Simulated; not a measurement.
# YAl3: from a guess to a relaxed structure, part 2 of 4

Where does this trial cell of YAl3 go when cell and atoms are let free?

DFT PBE, scalar-relativistic, plane waves, PAW. Earlier steps stand in the parts before.

### Step 3. Rough relaxation on the coarse mesh

File input.yaml:

```yaml
crystal:
  lattice:
    - [3.24076206, 0.0, 0.0]
    - [-1.62038103, 2.80658227, 0.0]
    - [0.0, 0.0, 9.1522957]
  atoms:
    - { symbol: "Y", position: [0.0, 0.0, 0.0] }
    - { symbol: Al, position: [0.33333333, 0.66666667, 0.29087321] }
    - { symbol: Al, position: [0.0, 0.0, 0.5] }
    - { symbol: Al, position: [0.33333333, 0.66666667, 0.70912679] }
basis:
  ecutwfc: 420
kpoints:
  mp_grid: { grid: [6, 6, 2] }
hamiltonian:
  xc: pbe
scf:
  occupations: { method: gaussian, width: 0.1 }
  lower_state_search: "off"
output:
  forces: true
  stress: true
  eigenvalues: true
relax:
  adjacent_minimum: "off"
  f_tol: 0.04
  max_steps: 70
  cell: { stress_tol: 0.4 }
```

Started as:

```sh
> dft run input.yaml --threads 1 --pin off --max-ram 2560MiB --backend cpu --events-out ev --progress --plain --runs-dir out
```

Output:

```text
Warning: RAYON_NUM_THREADS=1 ignored (pool sized by the plan → 1); use --threads N
Engine: dft, aarch64-unknown-linux-gnu
Pseudopotentials: kind: paw
Pseudopotential: Y, paw, valence charge 11, recommended cutoff 420 eV (normal), Y.paw
Pseudopotential: Al, paw, valence charge 3, recommended cutoff 420 eV (normal), Al.paw
Functional definition: PBE
  parameter kappa = 0.804
  parameter beta = 0.06672455060314922
  exchange = pbe_x(kappa = kappa, mu = beta*pi^2/3)
  correlation = pbe_c(beta = beta)
Crystal: 4 atoms, lattice volume = 83.244 Å³
Basis set: ecut = 420 eV, 1639 PW (Γ), exchange–correlation on 48×48×128 points (8 copies of the dense FFT grid, shifted against one another)
Bands: 14, of which v1, the nominal top of the filled ones, is band 10 counted from 1 (9 counted from 0)
Symmetry: 12 space group operations
Space group: P-6m2 (ITA 187), of the structure as read, at distance tolerance 4.4e-5 Å
k-points: 14 of 72 (time reversal used)
Non-local potential: Y, projectors of the file, l = 0: 3, l = 1: 2, l = 2: 2, l = 3: 1
Non-local potential: Al, projectors of the file, l = 0: 2, l = 1: 2, l = 2: 1
PAW form: soft (Blöchl's): semilocal exchange-correlation on the pseudo side does not see the compensation charge
PAW one-centre angular grid: Y, 590 points (default); XC on 64 Gauss nodes
PAW one-centre angular grid: Al, 110 points (default); XC on 64 Gauss nodes
Initial density: superposition of atomic densities (neutral atoms: chi_scale 0, normalization atom), corrected by the library's trained network
Initial wavefunctions: pseudopotential atomic-orbital guess
Functional: x = pbe(κ = 0.804, μ = 0.2195149727645171), c = pbe(β = 0.06672455060314922)
SCF iter   1: F=—  HF=-5460.897724 eV  |F-HF|=—  |Δ(HF+E_count)|=         —  Δρ=4.43e-3  dr2=2.07e-1  ethr=1.77e-3  ⟨swp⟩=6.0  Hψ=1184  notcnv=0
preconditioner: auto → none  [metal: Δε(μ)=0.076 eV  Ē_g=5.047 eV  σ=0.100 eV  W_gap=0.40  n_scr=6 (ndim 8)  ℏωp=14.1 eV  f_vac=0.000  D(μ)=4.96/eV (n_scr^D=50)  sad-step TF]
SCF iter   2: F=—  HF=-5460.893517 eV  |F-HF|=—  |Δ(HF+E_count)|=   4.21e-3  Δρ=3.68e-3  dr2=1.35e-1  ethr=1.03e-3  ⟨swp⟩=1.0  Hψ=308  notcnv=0
SCF iter   3: F=—  HF=-5460.886134 eV  |F-HF|=—  |Δ(HF+E_count)|=   7.38e-3  Δρ=2.28e-3  dr2=3.36e-2  ethr=6.77e-4  ⟨swp⟩=1.7  Hψ=214  notcnv=0  defer=2
SCF iter   4: F=—  HF=-5460.884731 eV  |F-HF|=—  |Δ(HF+E_count)|=   1.40e-3  Δρ=5.93e-4  dr2=8.29e-4  ethr=1.68e-4  ⟨swp⟩=1.1  Hψ=209  notcnv=0  defer=2
SCF iter   5: F=—  HF=-5460.884805 eV  |F-HF|=—  |Δ(HF+E_count)|=   7.43e-5  Δρ=3.47e-4  dr2=1.40e-3  ethr=4.14e-6  ⟨swp⟩=1.9  Hψ=244  notcnv=0  defer=2
SCF iter   6: F=—  HF=-5460.884715 eV  |F-HF|=—  |Δ(HF+E_count)|=   9.01e-5  Δρ=1.07e-4  dr2=1.37e-4  ethr=4.14e-6  ⟨swp⟩=1.2  Hψ=200  notcnv=0  defer=2
SCF iter   7: F=—  HF=-5460.884707 eV  |F-HF|=—  |Δ(HF+E_count)|=   8.26e-6  Δρ=1.43e-5  dr2=2.23e-6  ethr=6.87e-7  ⟨swp⟩=1.1  Hψ=193  notcnv=0  defer=2
SCF iter   8: F=—  HF=-5460.884726 eV  |F-HF|=—  |Δ(HF+E_count)|=   1.86e-5  Δρ=2.81e-6  dr2=1.25e-8  ethr=5.00e-10  ⟨swp⟩=4.1  Hψ=776  notcnv=0
SCF iter   9: F=-5460.884726 eV  HF=-5460.884726 eV  |F-HF|=6.04e-9  |Δ(HF+E_count)|=  3.27e-10  Δρ=1.77e-6  dr2=7.69e-9  ethr=6.26e-11  ⟨swp⟩=2.0  Hψ=642  notcnv=0
SCF 1 converged in 9 iterations: F = -5460.884726 eV  dr2 = 7.69e-9
relax step   1: F+E_penalty+E_count = -5460.88472555 eV  Δ(F+E_penalty+E_count) = +0.000e0 eV  max|allowed force component| = 7.637e-1 eV/Å  Δτ_max = 0.0000 Å  P = +1.672 GPa  Ω = 83.244 Å³  (9 SCF iters, dr2 threshold 1.00e-7 eV, accepted)
Crystal: 4 atoms, lattice volume = 84.402 Å³
Basis set: ecut = 420 eV, 1685 PW (Γ), exchange–correlation on 48×48×128 points (8 copies of the dense FFT grid, shifted against one another)
Initial density: handed on by an earlier stage of this run
Initial wavefunctions: those handed on with the density
SCF iter   1: F=—  HF=-5461.065337 eV  |F-HF|=—  |Δ(HF+E_count)|=         —  Δρ=8.70e-3  dr2=8.25e-1  ethr=3.10e-3  ⟨swp⟩=5.9  Hψ=1121  notcnv=0
preconditioner: auto → none  [metal: Δε(μ)=0.028 eV  Ē_g=4.911 eV  σ=0.100 eV  W_gap=0.15  n_scr=6 (ndim 8)  ℏωp=14.0 eV  f_vac=0.000  D(μ)=6.41/eV (n_scr^D=64)]
SCF iter   2: F=—  HF=-5461.135746 eV  |F-HF|=—  |Δ(HF+E_count)|=   7.04e-2  Δρ=1.02e-2  dr2=1.37e0  ethr=3.10e-3  ⟨swp⟩=2.1  Hψ=339  notcnv=0  defer=1
SCF iter   3: F=—  HF=-5461.029668 eV  |F-HF|=—  |Δ(HF+E_count)|=   1.06e-1  Δρ=4.51e-3  dr2=2.01e-1  ethr=3.10e-3  ⟨swp⟩=1.4  Hψ=197  notcnv=0  defer=1
SCF iter   4: F=—  HF=-5461.051445 eV  |F-HF|=—  |Δ(HF+E_count)|=   2.18e-2  Δρ=8.37e-3  dr2=7.64e-1  ethr=1.00e-3  ⟨swp⟩=1.9  Hψ=311  notcnv=0  defer=4  recentre
SCF iter   5: F=—  HF=-5461.016601 eV  |F-HF|=—  |Δ(HF+E_count)|=   3.48e-2  Δρ=1.54e-3  dr2=2.81e-2  ethr=1.00e-3  ⟨swp⟩=1.2  Hψ=214  notcnv=0  defer=2
SCF iter   6: F=—  HF=-5461.015408 eV  |F-HF|=—  |Δ(HF+E_count)|=   1.19e-3  Δρ=6.33e-4  dr2=4.93e-3  ethr=1.41e-4  ⟨swp⟩=1.0  Hψ=201  notcnv=0  defer=1
SCF iter   7: F=—  HF=-5461.015179 eV  |F-HF|=—  |Δ(HF+E_count)|=   2.29e-4  Δρ=2.16e-4  dr2=5.32e-4  ethr=2.46e-5  ⟨swp⟩=1.0  Hψ=192  notcnv=0  defer=1
SCF iter   8: F=—  HF=-5461.015149 eV  |F-HF|=—  |Δ(HF+E_count)|=   2.93e-5  Δρ=2.65e-5  dr2=7.75e-6  ethr=2.66e-6  ⟨swp⟩=1.0  Hψ=192  notcnv=0  defer=2
SCF iter   9: F=—  HF=-5461.015200 eV  |F-HF|=—  |Δ(HF+E_count)|=   5.06e-5  Δρ=5.10e-6  dr2=2.20e-7  ethr=2.00e-9  ⟨swp⟩=4.9  Hψ=858  notcnv=0
SCF iter  10: F=-5461.015200 eV  HF=-5461.015200 eV  |F-HF|=3.58e-8  |Δ(HF+E_count)|=   8.40e-9  Δρ=2.11e-6  dr2=3.84e-8  ethr=1.10e-9  ⟨swp⟩=2.0  Hψ=581  notcnv=0
SCF 2 converged in 10 iterations: F = -5461.015200 eV  dr2 = 3.84e-8
relax step   2: F+E_penalty+E_count = -5461.01519999 eV  Δ(F+E_penalty+E_count) = -1.305e-1 eV  max|allowed force component| = 1.353e-1 eV/Å  Δτ_max = 0.1421 Å  P = +0.682 GPa  Ω = 84.402 Å³  energy of the carried Pulay correction = -2.531e-4 eV  (10 SCF iters, dr2 threshold 4.00e-7 eV, accepted)
Crystal: 4 atoms, lattice volume = 86.610 Å³
Basis set: ecut = 420 eV, 1709 PW (Γ), exchange–correlation on 48×48×128 points (8 copies of the dense FFT grid, shifted against one another)
iter 1 solved again at ethr=9.52e-4 eV; its pass at ethr=3.10e-3 eV (dr2=1.90e-1 eV) is discarded
SCF iter   1: F=—  HF=-5461.056842 eV  |F-HF|=—  |Δ(HF+E_count)|=         —  Δρ=3.81e-3  dr2=1.85e-1  ethr=9.52e-4  ⟨swp⟩=1.0  Hψ=1344  notcnv=0
preconditioner: auto → none  [insulator: Δε(μ)=0.138 eV  Ē_g=4.902 eV  σ=0.100 eV  W_gap=0.64  n_scr=4 (ndim 8)  ℏωp=13.8 eV  f_vac=0.000  D(μ)=2.95/eV (n_scr^D=24)  ε∞_Penn≈8.9]
SCF iter   2: F=—  HF=-5461.111435 eV  |F-HF|=—  |Δ(HF+E_count)|=   5.46e-2  Δρ=9.81e-3  dr2=1.34e0  ethr=9.23e-4  ⟨swp⟩=2.2  Hψ=303  notcnv=0  recentre
SCF iter   3: F=—  HF=-5461.043635 eV  |F-HF|=—  |Δ(HF+E_count)|=   6.78e-2  Δρ=1.48e-3  dr2=2.03e-2  ethr=9.23e-4  ⟨swp⟩=1.3  Hψ=312  notcnv=0
SCF iter   4: F=—  HF=-5461.042679 eV  |F-HF|=—  |Δ(HF+E_count)|=   9.55e-4  Δρ=8.33e-4  dr2=8.74e-3  ethr=1.02e-4  ⟨swp⟩=1.7  Hψ=215  notcnv=0
SCF iter   5: F=—  HF=-5461.042256 eV  |F-HF|=—  |Δ(HF+E_count)|=   4.23e-4  Δρ=3.98e-4  dr2=2.03e-3  ethr=4.37e-5  ⟨swp⟩=1.0  Hψ=192  notcnv=0
SCF iter   6: F=—  HF=-5461.042133 eV  |F-HF|=—  |Δ(HF+E_count)|=   1.23e-4  Δρ=1.20e-4  dr2=1.74e-4  ethr=1.01e-5  ⟨swp⟩=1.0  Hψ=192  notcnv=0
SCF iter   7: F=—  HF=-5461.042197 eV  |F-HF|=—  |Δ(HF+E_count)|=   6.43e-5  Δρ=2.99e-5  dr2=1.11e-5  ethr=8.68e-7  ⟨swp⟩=1.0  Hψ=193  notcnv=0
SCF iter   8: F=—  HF=-5461.042196 eV  |F-HF|=—  |Δ(HF+E_count)|=   7.72e-7  Δρ=7.28e-6  dr2=5.64e-7  ethr=5.54e-8  ⟨swp⟩=1.0  Hψ=192  notcnv=0
SCF iter   9: F=-5461.042196 eV  HF=-5461.042196 eV  |F-HF|=8.03e-8  |Δ(HF+E_count)|=   3.73e-8  Δρ=2.63e-6  dr2=8.49e-8  ethr=2.00e-9  ⟨swp⟩=4.3  Hψ=608  notcnv=0
SCF 3 converged in 9 iterations: F = -5461.042196 eV  dr2 = 8.49e-8
relax step   3: F+E_penalty+E_count = -5461.04219607 eV  Δ(F+E_penalty+E_count) = -2.700e-2 eV  max|allowed force component| = 1.778e-1 eV/Å  Δτ_max = 0.0186 Å  P = -0.422 GPa  Ω = 86.610 Å³  energy of the carried Pulay correction = -7.262e-4 eV  (9 SCF iters, dr2 threshold 4.00e-7 eV, accepted)
Crystal: 4 atoms, lattice volume = 90.272 Å³
Basis set: ecut = 420 eV, 1739 PW (Γ), exchange–correlation on 48×48×128 points (8 copies of the dense FFT grid, shifted against one another)
iter 1 solved again at ethr=1.14e-3 eV; its pass at ethr=3.10e-3 eV (dr2=2.27e-1 eV) is discarded
SCF iter   1: F=—  HF=-5461.074434 eV  |F-HF|=—  |Δ(HF+E_count)|=         —  Δρ=5.22e-3  dr2=2.26e-1  ethr=1.14e-3  ⟨swp⟩=1.0  Hψ=1483  notcnv=0
preconditioner: auto → none  [insulator: Δε(μ)=0.109 eV  Ē_g=4.792 eV  σ=0.100 eV  W_gap=0.56  n_scr=10 (ndim 8)  ℏωp=13.5 eV  f_vac=0.000  D(μ)=3.65/eV (n_scr^D=36)  ε∞_Penn≈9.0]
SCF iter   2: F=—  HF=-5461.087725 eV  |F-HF|=—  |Δ(HF+E_count)|=   1.33e-2  Δρ=5.41e-3  dr2=3.53e-1  ethr=1.13e-3  ⟨swp⟩=2.2  Hψ=326  notcnv=0  defer=1
SCF iter   3: F=—  HF=-5461.055599 eV  |F-HF|=—  |Δ(HF+E_count)|=   3.21e-2  Δρ=1.93e-3  dr2=1.51e-2  ethr=1.13e-3  ⟨swp⟩=1.0  Hψ=299  notcnv=0  defer=1
SCF iter   4: F=—  HF=-5461.054358 eV  |F-HF|=—  |Δ(HF+E_count)|=   1.24e-3  Δρ=3.96e-4  dr2=2.46e-4  ethr=7.56e-5  ⟨swp⟩=1.4  Hψ=201  notcnv=0  defer=1
SCF iter   5: F=—  HF=-5461.054269 eV  |F-HF|=—  |Δ(HF+E_count)|=   8.83e-5  Δρ=9.59e-5  dr2=1.34e-5  ethr=1.23e-6  ⟨swp⟩=2.0  Hψ=251  notcnv=0  defer=1
SCF iter   6: F=—  HF=-5461.054269 eV  |F-HF|=—  |Δ(HF+E_count)|=   9.50e-9  Δρ=3.47e-5  dr2=7.96e-6  ethr=6.72e-8  ⟨swp⟩=2.4  Hψ=278  notcnv=0  defer=1
SCF iter   7: F=—  HF=-5461.054268 eV  |F-HF|=—  |Δ(HF+E_count)|=   9.70e-7  Δρ=1.18e-5  dr2=8.92e-7  ethr=3.98e-8  ⟨swp⟩=1.0  Hψ=192  notcnv=0  defer=1
SCF iter   8: F=-5461.054268 eV  HF=-5461.054268 eV  |F-HF|=2.16e-8  |Δ(HF+E_count)|=   1.08e-7  Δρ=1.86e-6  dr2=2.45e-8  ethr=2.00e-9  ⟨swp⟩=5.5  Hψ=788  notcnv=0
SCF 4 converged in 8 iterations: F = -5461.054268 eV  dr2 = 2.45e-8
relax step   4: F+E_penalty+E_count = -5461.05426819 eV  Δ(F+E_penalty+E_count) = -1.207e-2 eV  max|allowed force component| = 3.001e-3 eV/Å  Δτ_max = 0.0650 Å  P = -1.176 GPa  Ω = 90.272 Å³  energy of the carried Pulay correction = -1.485e-3 eV  (8 SCF iters, dr2 threshold 4.00e-7 eV, accepted)
Crystal: 4 atoms, lattice volume = 79.735 Å³
Basis set: ecut = 420 eV, 1587 PW (Γ), exchange–correlation on 48×48×128 points (8 copies of the dense FFT grid, shifted against one another)
iter 1 solved again at ethr=1.70e-3 eV; its pass at ethr=3.10e-3 eV (dr2=3.40e-1 eV) is discarded
SCF iter   1: F=—  HF=-5460.921787 eV  |F-HF|=—  |Δ(HF+E_count)|=         —  Δρ=6.11e-3  dr2=3.40e-1  ethr=1.70e-3  ⟨swp⟩=1.0  Hψ=1378  notcnv=0
preconditioner: auto → Kerker (q_TF=auto, 2.167 Å⁻¹)  [metal: Δε(μ)=0.047 eV  Ē_g=5.054 eV  σ=0.100 eV  W_gap=0.25  n_scr=10 (ndim 8)  ℏωp=14.4 eV  f_vac=0.000  D(μ)=3.79/eV (n_scr^D=36)]
SCF iter   2: F=—  HF=-5460.892645 eV  |F-HF|=—  |Δ(HF+E_count)|=   2.91e-2  Δρ=2.91e-3  dr2=5.91e-2  ethr=1.70e-3  ⟨swp⟩=1.0  Hψ=196  notcnv=0
SCF iter   3: F=—  HF=-5460.884825 eV  |F-HF|=—  |Δ(HF+E_count)|=   7.82e-3  Δρ=7.52e-4  dr2=9.61e-4  ethr=2.95e-4  ⟨swp⟩=1.1  Hψ=199  notcnv=0
SCF iter   4: F=—  HF=-5460.884632 eV  |F-HF|=—  |Δ(HF+E_count)|=   1.92e-4  Δρ=1.42e-4  dr2=4.56e-5  ethr=4.81e-6  ⟨swp⟩=1.7  Hψ=257  notcnv=0
SCF iter   5: F=—  HF=-5460.884662 eV  |F-HF|=—  |Δ(HF+E_count)|=   2.96e-5  Δρ=1.67e-5  dr2=4.11e-7  ethr=2.28e-7  ⟨swp⟩=1.8  Hψ=222  notcnv=0
SCF iter   6: F=-5460.884662 eV  HF=-5460.884662 eV  |F-HF|=2.85e-9  |Δ(HF+E_count)|=   6.04e-8  Δρ=4.21e-6  dr2=1.63e-8  ethr=2.00e-9  ⟨swp⟩=5.0  Hψ=863  notcnv=0
SCF 5 converged in 6 iterations: F = -5460.884662 eV  dr2 = 1.63e-8
relax step   5: F+E_penalty+E_count = -5460.88466194 eV  Δ(F+E_penalty+E_count) = +1.696e-1 eV  max|allowed force component| = 2.808e-1 eV/Å  Δτ_max = 0.0131 Å  P = +7.445 GPa  Ω = 79.735 Å³  energy of the carried Pulay correction = +7.892e-4 eV  (6 SCF iters, dr2 threshold 4.00e-7 eV, rejected (line search))
Crystal: 4 atoms, lattice volume = 87.711 Å³
Basis set: ecut = 420 eV, 1697 PW (Γ), exchange–correlation on 48×48×128 points (8 copies of the dense FFT grid, shifted against one another)
iter 1 solved again at ethr=1.01e-3 eV; its pass at ethr=3.10e-3 eV (dr2=2.02e-1 eV) is discarded
SCF iter   1: F=—  HF=-5461.099387 eV  |F-HF|=—  |Δ(HF+E_count)|=         —  Δρ=4.49e-3  dr2=2.02e-1  ethr=1.01e-3  ⟨swp⟩=1.0  Hψ=1375  notcnv=0
preconditioner: auto → Kerker (q_TF=auto, 2.132 Å⁻¹)  [metal: Δε(μ)=0.033 eV  Ē_g=4.873 eV  σ=0.100 eV  W_gap=0.18  n_scr=10 (ndim 8)  ℏωp=13.7 eV  f_vac=0.000  D(μ)=2.92/eV (n_scr^D=24)]
SCF iter   2: F=—  HF=-5461.081812 eV  |F-HF|=—  |Δ(HF+E_count)|=   1.76e-2  Δρ=2.43e-3  dr2=4.75e-2  ethr=1.01e-3  ⟨swp⟩=1.0  Hψ=196  notcnv=0
SCF iter   3: F=—  HF=-5461.075736 eV  |F-HF|=—  |Δ(HF+E_count)|=   6.08e-3  Δρ=5.04e-4  dr2=2.96e-4  ethr=2.37e-4  ⟨swp⟩=1.5  Hψ=205  notcnv=0
SCF iter   4: F=—  HF=-5461.075685 eV  |F-HF|=—  |Δ(HF+E_count)|=   5.12e-5  Δρ=9.08e-5  dr2=1.49e-5  ethr=1.48e-6  ⟨swp⟩=2.5  Hψ=287  notcnv=0
SCF iter   5: F=—  HF=-5461.075673 eV  |F-HF|=—  |Δ(HF+E_count)|=   1.20e-5  Δρ=2.22e-5  dr2=1.67e-6  ethr=7.43e-8  ⟨swp⟩=2.5  Hψ=289  notcnv=0
SCF iter   6: F=—  HF=-5461.075674 eV  |F-HF|=—  |Δ(HF+E_count)|=   1.39e-6  Δρ=5.34e-6  dr2=1.03e-7  ethr=8.33e-9  ⟨swp⟩=1.8  Hψ=219  notcnv=0
SCF iter   7: F=—  HF=-5461.075674 eV  |F-HF|=—  |Δ(HF+E_count)|=   1.37e-8  Δρ=1.12e-6  dr2=3.30e-9  ethr=5.16e-10  ⟨swp⟩=1.3  Hψ=209  notcnv=0
SCF iter   8: F=-5461.075674 eV  HF=-5461.075674 eV  |F-HF|=4.82e-11  |Δ(HF+E_count)|=  5.42e-10  Δρ=1.60e-7  dr2=6.35e-11  ethr=1.28e-11  ⟨swp⟩=4.2  Hψ=594  notcnv=0
SCF 6 converged in 8 iterations: F = -5461.075674 eV  dr2 = 6.35e-11
relax step   6: F+E_penalty+E_count = -5461.07567418 eV  Δ(F+E_penalty+E_count) = -2.141e-2 eV  max|allowed force component| = 1.726e-3 eV/Å  Δτ_max = 0.0137 Å  P = -0.025 GPa  Ω = 87.711 Å³  energy of the carried Pulay correction = -9.577e-4 eV  (8 SCF iters, accepted)
Basis set: ecut = 420 eV, 1697 PW (Γ), exchange–correlation on 48×48×120 points (8 copies of the dense FFT grid, shifted against one another)
Initial wavefunctions: pseudopotential atomic-orbital guess (no wavefunctions were taken with the density)
iter 1 solved again at ethr=1.32e-7 eV; its pass at ethr=3.10e-3 eV (dr2=2.65e-5 eV) is discarded
SCF iter   1: F=—  HF=-5461.078965 eV  |F-HF|=—  |Δ(HF+E_count)|=         —  Δρ=9.82e-5  dr2=1.34e-6  ethr=1.32e-7  ⟨swp⟩=3.0  Hψ=1724  notcnv=0
preconditioner: auto → Kerker (q_TF=auto, 2.132 Å⁻¹)  [metal: Δε(μ)=0.111 eV  Ē_g=4.838 eV  σ=0.100 eV  W_gap=0.47  n_scr=10 (ndim 8)  ℏωp=13.7 eV  f_vac=0.000  D(μ)=3.26/eV (n_scr^D=36)]
SCF iter   2: F=—  HF=-5461.079016 eV  |F-HF|=—  |Δ(HF+E_count)|=   5.08e-5  Δρ=5.20e-5  dr2=2.28e-7  ethr=6.68e-9  ⟨swp⟩=2.1  Hψ=276  notcnv=0
SCF iter   3: F=—  HF=-5461.079020 eV  |F-HF|=—  |Δ(HF+E_count)|=   4.19e-6  Δρ=6.69e-6  dr2=4.68e-9  ethr=1.14e-9  ⟨swp⟩=2.0  Hψ=277  notcnv=0
SCF iter   4: F=-5461.079020 eV  HF=-5461.079020 eV  |F-HF|=4.00e-11  |Δ(HF+E_count)|=   6.71e-8  Δρ=4.30e-7  dr2=1.86e-10  ethr=1.28e-11  ⟨swp⟩=4.3  Hψ=661  notcnv=0
SCF 7 converged in 4 iterations: F = -5461.079020 eV  dr2 = 1.86e-10
relax step   7: F+E_penalty+E_count = -5461.07901998 eV  Δ(F+E_penalty+E_count) = -3.346e-3 eV  max|allowed force component| = 1.782e-3 eV/Å  Δτ_max = 0.0000 Å  P = +0.026 GPa  Ω = 87.711 Å³  stress off target by 2.00e-1 GPa  SCF on the basis re-selected at this cell (its energy is not comparable with the rows above)  (4 SCF iters)
basis re-selected at this cell: Δ(F+E_penalty+E_count) = -3.346e-3 eV, ΔP = +0.051 GPa vs the last step (what re-selecting the basis moved, of the pressure what is left beyond the Pulay correction that the steps carried, after the strain that the cell walked since its last selection, with what the two solves' SCF thresholds leave and, on support functions, any second-order correction that the steps lacked; it is no measure of the basis error at this ecutwfc). The dense FFT grid was sized anew with the basis: this SCF ran on 24×24×60 points, the steps before it on 24×24×64, so part of this shift can come from that change (see relax.cell in the input reference). This SCF's stress stands 2.00e-1 GPa from its target on what of the cell is left free (relax.cell.stress_tol is 4.00e-1 GPa) and its largest allowed force component is 1.78e-3 eV/Å (relax.f_tol is 4.00e-2 eV/Å): within both
SCF converged after 4 iterations
Free energy (F): -5461.079020 eV
Harris-Foulkes:  -5461.079020 eV  (|F-HF|=4.00e-11)
Internal energy: -5461.062730 eV  (E = F + TS)
E sigma→0 (E₀):  -5461.070875 eV
Entropy (-TS):   -0.016290 eV (-4.072 meV/atom)
Fermi energy:    7.685004 eV
--- Per-component energies (eV) ---
  E_band       = -106.226489
  E_kinetic    = 369.679374
  E_local      = -917.359327  (includes V_loc(G=0)·N_el)
  E_nonlocal   = 82.146916
  E_hartree    = 353.472421
  E_xc         = -290.540943
  E_vxc        = -283.280276  (∫ρ·V_xc dr)
  E_paw        = -4227.452988  (= ΣΔE_a)
  E_vpaw       = -64.357789  (= ΣTr[D̂ρ^β])
  E_aug_tail   = -0.000003  (compensation charges beyond the density's cutoff)
  E_ewald      = -831.008180
  E_smearing   = -0.016290  (= −TS)
  E_closure    = -0.000000  (closes the sum)
  Σ components = -5461.079020   (vs F -5461.079020, Δ=0.00e0)
--- Forces (eV/Å), atoms counted from 1 ---
  atom   1  Y      0.00000000     0.00000000     0.00000000
  atom   2  Al    -0.00000000     0.00000000     0.00178204
  atom   3  Al     0.00000000    -0.00000000     0.00000000
  atom   4  Al     0.00000000     0.00000000    -0.00178204
  max |Σ_I F_I| component: 9.83e-18 eV/Å
--- Stress (GPa, compression-positive) ---
       -0.061493       0.000000       0.000000
        0.000000      -0.061493       0.000000
        0.000000       0.000000       0.200338
  P = ⅓ Tr σ = 0.0258 GPa (0.258 kbar)
--- Band table (eV; the first three rows and the last of 14) ---
  k-point 0: bands = ["-34.7775", "-14.9383", "-14.4570", "-14.4570", "-1.7101", "0.7419", "2.4550", "6.5833", "7.1914", "9.6278", "9.6278", "11.3131", "11.3131", "12.3019"]
  k-point 1: bands = ["-34.7775", "-14.9383", "-14.4570", "-14.4570", "-1.5957", "0.1848", "4.1186", "4.3936", "8.2470", "9.6337", "9.6337", "11.1915", "11.1915", "12.2304"]
  k-point 2: bands = ["-34.7599", "-14.9105", "-14.6213", "-14.4938", "-1.2542", "1.1423", "2.9987", "7.0949", "7.1175", "8.5787", "9.5787", "10.1578", "10.4221", "10.7781"]
  k-point 13: bands = ["-34.6979", "-14.9025", "-14.8925", "-14.8119", "3.0157", "3.4440", "4.6604", "4.8491", "5.2280", "6.2571", "6.3558", "7.7046", "8.2760", "9.2616"]
--- Relaxed structure (6 steps of the walk, 5 accepted, 1 SCFs on fresh bases) ---
  F+E_penalty+E_count = -5461.07901998 eV   max|allowed force component| = 1.782e-3 eV/Å   (the final SCF, on the basis selected at the relaxed cell)
  cell:  # Å, volume = 87.7109 Å³
    - [3.4507249995356006, 0.0, 0.0]
    - [-1.7253624997678003, 2.9884155110718758, 0.0]
    - [0.0, 0.0, 8.505548137469887]
  atoms:
    - { symbol: Y, position: [-1.8503717008154222e-17, -9.25185860747469e-18, 3.790794206915336e-19] }
    - { symbol: Al, position: [0.33333333333333337, 0.6666666666666667, 0.28298255904560043] }
    - { symbol: Al, position: [-1.8503717008154228e-17, -9.25185860747469e-18, 0.5] }
    - { symbol: Al, position: [0.33333333333333337, 0.6666666666666667, 0.7170174409543995] }
```

Wall time 24 s (1 thread of Arm Neoverse N1, shared host); peak memory 0.33 GiB.

Step by step:

| step | energy from step 1 (eV/cell) | largest force component (eV/Å) | pressure (GPa) | volume (Å³) |
| --- | --- | --- | --- | --- |
| 1 | 0.0000 | 0.7637 | 1.67 | 83.24 |
| 2 | -0.1305 | 0.1353 | 0.68 | 84.40 |
| 3 | -0.1575 | 0.1778 | -0.42 | 86.61 |
| 4 | -0.1695 | 0.0030 | -1.18 | 90.27 |
| 5 | 0.0001 | 0.2808 | 7.44 | 79.74 |
| 6 | -0.1909 | 0.0017 | -0.03 | 87.71 |
| 7 | -0.1943 | 0.0018 | 0.03 | 87.71 |

Step 1 is the start. Step 7 repeats the geometry before it on a plane-wave basis chosen anew for that cell, so its energy need not be comparable with the rows above. Step 5 was tried and not accepted.

|  | before | after | change |
| --- | --- | --- | --- |
| a (Å) | 3.241 | 3.451 | +6.5 % |
| b (Å) | 3.241 | 3.451 | +6.5 % |
| c (Å) | 9.152 | 8.506 | -7.1 % |
| volume (Å³/atom) | 20.81 | 21.93 | +5.4 % |
| shortest distance (Å) | 2.677 | 2.716 | +1.5 % |
| space group (0.01 Å) | P-6m2 | P-6m2 | same |

The run keeps the 12 symmetry operations of the start, so it could not have lowered the symmetry.

[end of part 2 of 4]
